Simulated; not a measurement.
# SiAg2O3: the cost of one run

Method: DFT PBE, scalar-relativistic, plane waves, PAW.

**1. Starting point**

The structure is tetragonal, space group P4/mmm (No. 123). Conventional cell: a = 2.832 Å, b = 2.832 Å, c = 8.496 Å, α = 90.00°, β = 90.00°, γ = 90.00°. Around Si (site symmetry 4/mmm) lie 8 O at 2.45 Å. Around Ag (site symmetry 4mm) lie 8 O at 2.45 Å. O (site symmetry 4/mmm) is surrounded by 8 Ag at 2.45 Å. Around O (site symmetry 4mm) lie 4 Ag at 2.45 Å and 4 Si at 2.45 Å.

Coordinates:

```
Si Ag O
1.0
     2.83199    0.00000    0.00000
     0.00000    2.83199    0.00000
     0.00000    0.00000    8.49598
Si Ag O
1 2 3
Cartesian
  0.0000 0.0000 4.2480
  0.0000 0.0000 7.0800
  0.0000 0.0000 1.4160
  1.4160 1.4160 0.0000
  1.4160 1.4160 2.8320
  1.4160 1.4160 5.6640
```

A structure generator made this guess: ordered mixture on the cation sites of caesium chloride (P4/mmm, No. 123). The dimensions are guesses.

**2. The guess as it stands, on a coarse mesh**

Contents of input.yaml:

```yaml
crystal:
  lattice:
    - [2.83199468, 0.0, 0.0]
    - [0.0, 2.83199468, 0.0]
    - [0.0, 0.0, 8.49598404]
  atoms:
    - { symbol: Si, position: [0.0, 0.0, 0.5] }
    - { symbol: Ag, position: [0.0, 0.0, 0.83333333] }
    - { symbol: Ag, position: [0.0, 0.0, 0.16666667] }
    - { symbol: O, position: [0.5, 0.5, 0.0] }
    - { symbol: O, position: [0.5, 0.5, 0.33333333] }
    - { symbol: O, position: [0.5, 0.5, 0.66666667] }
basis:
  ecutwfc: 420
kpoints:
  mp_grid: { grid: [6, 6, 2] }
hamiltonian:
  xc: pbe
scf:
  occupations: { method: gaussian, width: 0.1 }
  lower_state_search: "off"
output:
  forces: true
  stress: true
  eigenvalues: true
```

Command:

```console
$ dft run input.yaml --threads 1 --pin off --max-ram 2048MiB --backend cpu --events-out ev --progress --plain --runs-dir out
```

Q: Estimate wall time and peak memory on 1 thread of Intel Xeon 6975P-C (Granite Rapids), shared host.

About 1.3 s, with a peak of 0.4 GiB.
